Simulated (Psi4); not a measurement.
# wB97X-V/6-31G(d) (spherical functions) run of CH6ClNSi (SMILES C[SiH](N)Cl)

Aim: the vertical ionisation energy of CH6ClNSi at wB97X-V/6-31G* (spherical functions), from 2 runs. 

The results are computed with Psi4 1.11.

4 further runs of the same task are left out: 3 that didn't finish, 1 set aside as unsound or not needed.

## Step 1: Starting point

CH6ClNSi has 10 atoms, charge 0, and is taken as a singlet. As SMILES, `C[SiH](N)Cl`. The shape is that of a PBE0-D4/def2-TZVP optimisation. This is one conformer, not always the lowest.

Bond lengths: C1–Si2 1.853 Å, Si2–N3 1.706 Å, Si2–Cl4 2.081 Å, C1–H5 1.092 Å, C1–H6 1.092 Å, C1–H7 1.093 Å, Si2–H8 1.480 Å, N3–H9 1.008 Å, N3–H10 1.008 Å. Some angles: C1–Si2–N3 110.0°, C1–Si2–Cl4 106.9°, N3–Si2–Cl4 113.8°, C1–Si2–H8 113.9°, N3–Si2–H8 107.4°, Cl4–Si2–H8 105.0°, Si2–C1–H5 110.6°, Si2–C1–H6 110.4°, Si2–C1–H7 110.6°, Si2–N3–H9 120.0°.

## Step 2: The energy at wB97X-V/6-31G(d) (spherical functions)

Input file input.json:

```json
{
  "schema_name": "qcschema_input",
  "schema_version": 1,
  "molecule": {
    "schema_name": "qcschema_molecule",
    "schema_version": 2,
    "symbols": ["C", "Si", "N", "Cl", "H", "H", "H", "H", "H", "H"],
    "geometry": [-1.74667386, 1.814704, -0.81182634, -0.10506877, -1.20488938, -0.1387059, 2.26918313, -0.71658415, 1.98572421, 1.12419807, -2.63144363, -3.59199142, -3.25032893, 1.5297333, -2.19510587, -2.56908267, 2.58835787, 0.91651717, -0.42877886, 3.20176297, -1.59001556, -1.76972852, -3.19269229, 0.91198183, 3.49126902, 0.72300922, 1.73401269, 3.14204763, -2.20852292, 2.78507836],
    "molecular_charge": 0,
    "molecular_multiplicity": 1,
    "fix_symmetry": "c1"
  },
  "driver": "energy",
  "model": {
    "method": "wb97x-v",
    "basis": "6-31G*"
  },
  "keywords": {
    "puream": true,
    "e_convergence": 1e-09,
    "d_convergence": 1e-08,
    "scf_type": "pk",
    "dft_radial_points": 99,
    "dft_spherical_points": 590
  }
}
```

On the command line:

```console
$ psi4 --qcschema input.json -n 1 --memory 2200MB
```

stdout, cut to the lines that bear on the results:

```text
[...]
  Running in c1 symmetry.
[...]
  Nuclear repulsion =  222.145996778772059
[...]
  Multiplicity = 1
[...]
  Nalpha       = 25
  Nbeta        = 25
[...]
    Number of basis functions: 76
[...]
   @RKS iter   1:  -845.86568242684018   -4.03705e-01   8.52783e-03 ADIIS/DIIS
[...]
   @RKS iter  12:  -846.06654435532653   -9.09495e-13   2.21092e-09 DIIS
[...]
    Orbital Energies [Eh]
    ---------------------
    Doubly Occupied:
       1A   -101.482899     2A    -66.170312     3A    -14.409541
       4A    -10.264579     5A     -9.528367     6A     -7.281282
       7A     -7.275607     8A     -7.275473     9A     -5.418211
      10A     -3.770088    11A     -3.767542    12A     -3.766282
      13A     -0.992705    14A     -0.933080    15A     -0.835720
      16A     -0.643313    17A     -0.613021    18A     -0.538052
      19A     -0.528553    20A     -0.497697    21A     -0.469598
      22A     -0.456462    23A     -0.414183    24A     -0.396222
      25A     -0.372303
[...]
  @RKS Final Energy:  -846.06654435532653
   => Energetics <=
    Nuclear Repulsion Energy =            222.1459967787720586
    One-Electron Energy =               -1608.4680788959699385
    Two-Electron Energy =                 587.0239105592467013
    DFT Exchange-Correlation Energy =     -46.9705535075880789
    Empirical Dispersion Energy =           0.0000000000000000
    VV10 Nonlocal Energy =                  0.2021807102126640
    Total Energy =                       -846.0665443553265277
[...]
 Multipole Moments:
 ------------------------------------------------------------------------------------
     Multipole            Electronic (a.u.)      Nuclear  (a.u.)        Total (a.u.)
 ------------------------------------------------------------------------------------
 L = 1.  Multiply by 2.5417464519 to convert [e a0] to [Debye]
 Dipole X            :          2.6365812           -2.4423036            0.1942776
 Dipole Y            :         -4.9639761            5.5045785            0.5406024
 Dipole Z            :         -5.1279891            5.8733932            0.7454041
 Magnitude           :                                                    0.9410749
[...]
```

The result, in JSON:

```text
{
 "driver": "energy",
 "model": {
  "method": "wb97x-v",
  "basis": "6-31G*"
 },
 "success": true,
 "return_result": -846.0665443553265,
 "properties": {
  "calcinfo_nbasis": 76,
  "calcinfo_nmo": 76,
  "calcinfo_nalpha": 25,
  "calcinfo_nbeta": 25,
  "calcinfo_natom": 10,
  "nuclear_repulsion_energy": 222.14599677877206,
  "return_energy": -846.0665443553265,
  "scf_one_electron_energy": -1608.46807889597,
  "scf_two_electron_energy": 587.0239105592467,
  "scf_vv10_energy": 0.20218071021266398,
  "scf_xc_energy": -46.97055350758808,
  "scf_dipole_moment": [0.19427760775463998, 0.5406023798477015, 0.7454040775117816],
  "scf_total_energy": -846.0665443553265,
  "scf_iterations": 12
 }
}
```

Run time: 2.2 min. Hardware: 1 thread of Intel Xeon 6975P-C (Granite Rapids), shared host; peak memory 1.4 GiB.

## Step 3: The doublet cation

Input file job.py:

```python
import psi4

psi4.set_memory('2200 MB')
psi4.set_num_threads(1)
psi4.core.set_output_file('run.log', False)

geom = psi4.geometry("""
1 2
C     -0.924300     0.960300    -0.429600
Si    -0.055600    -0.637600    -0.073400
N      1.200800    -0.379200     1.050800
Cl     0.594900    -1.392500    -1.900800
H     -1.720000     0.809500    -1.161600
H     -1.359500     1.369700     0.485000
H     -0.226900     1.694300    -0.841400
H     -0.936500    -1.689500     0.482600
H      1.847500     0.382600     0.917600
H      1.662700    -1.168700     1.473800
units angstrom
symmetry c1
no_reorient
no_com
""")

options = {'reference': 'uks', 'puream': True, 'e_convergence': 1e-09, 'd_convergence': 1e-08, 'scf_type': 'pk', 'dft_radial_points': 99, 'dft_spherical_points': 590, 'maxiter': 100}
psi4.set_options(options)

E = psi4.energy("wb97x-v/6-31G*", molecule=geom)
print(f'wb97x-v/6-31G* energy: {E:.10f} Eh')
```

On the command line:

```console
$ python job.py
```

run.log, cut to the lines that bear on the results:

```text
[...]
  Running in c1 symmetry.
[...]
  Nuclear repulsion =  222.145996722657117
[...]
  Multiplicity = 2
[...]
  Nalpha       = 25
  Nbeta        = 24
[...]
    Number of basis functions: 76
[...]
   @UKS iter   1:  -845.46941036674764   -7.43325e-03   8.21228e-03 DIIS/ADIIS
[...]
   @UKS iter  28:  -845.68977437193553   -1.15961e-11   3.18619e-09 DIIS
[...]
   @S^2 Observed:                7.590337266E-01
[...]
    Orbital Energies [Eh]
    ---------------------
    Alpha Occupied:
       1A   -101.709037     2A    -66.390202     3A    -14.782466
       4A    -10.442614     5A     -9.752606     6A     -7.508595
       7A     -7.500096     8A     -7.497855     9A     -5.642051
      10A     -3.994394    11A     -3.991819    12A     -3.987866
      13A     -1.341111    14A     -1.154757    15A     -1.018897
      16A     -0.938055    17A     -0.918858    18A     -0.790316
      19A     -0.762209    20A     -0.705230    21A     -0.688518
      22A     -0.660288    23A     -0.653327    24A     -0.624331
      25A     -0.596302
    Alpha Virtual:
[...]
  @UKS Final Energy:  -845.68977437193553
   => Energetics <=
    Nuclear Repulsion Energy =            222.1459967226571166
    One-Electron Energy =               -1596.8138891961250465
    Two-Electron Energy =                 575.5806825987738193
    DFT Exchange-Correlation Energy =     -46.8021267691986864
    Empirical Dispersion Energy =           0.0000000000000000
    VV10 Nonlocal Energy =                  0.1995622719572638
    Total Energy =                       -845.6897743719355276
[...]
 Multipole Moments:
 ------------------------------------------------------------------------------------
     Multipole            Electronic (a.u.)      Nuclear  (a.u.)        Total (a.u.)
 ------------------------------------------------------------------------------------
 L = 1.  Multiply by 2.5417464519 to convert [e a0] to [Debye]
 Dipole X            :        -20.1263077           21.6600408            1.5337332
 Dipole Y            :         52.6224791          -53.0892099           -0.4667308
 Dipole Z            :         52.5377742          -51.4141566            1.1236175
 Magnitude           :                                                    1.9577261
[...]
```

Standard output:

```text
wb97x-v/6-31G* energy: -845.6897743719 Eh
```

It took 5 min on 1 thread of Intel Xeon 6975P-C (Granite Rapids), shared host; peak memory 1.4 GiB.

## Step 4: Summary of results

At wB97X-V/6-31G* (spherical functions):

| quantity | value |
| --- | --- |
| singlet CH6ClNSi: total energy | -846.06654 Eh |
| singlet CH6ClNSi: dipole moment | 2.39 D |
| singlet CH6ClNSi: HOMO energy | -10.13 eV |
| singlet CH6ClNSi: LUMO energy | 3.59 eV |
| singlet CH6ClNSi: HOMO–LUMO gap | 13.72 eV |
| doublet cation: total energy | -845.68977 Eh |
| doublet cation: HOMO energy (highest over α and β) | -16.15 eV |
| doublet cation: LUMO energy (lowest over α and β) | -10.37 eV |
| doublet cation: ⟨S²⟩ | 0.759 |
| vertical ionisation energy (to the doublet cation) | 10.252 eV |

The vertical ionisation energy comes to 10.25 eV (236 kcal/mol). −ε(HOMO) before ionisation, 10.13 eV, is 0.12 eV below this ionisation energy.
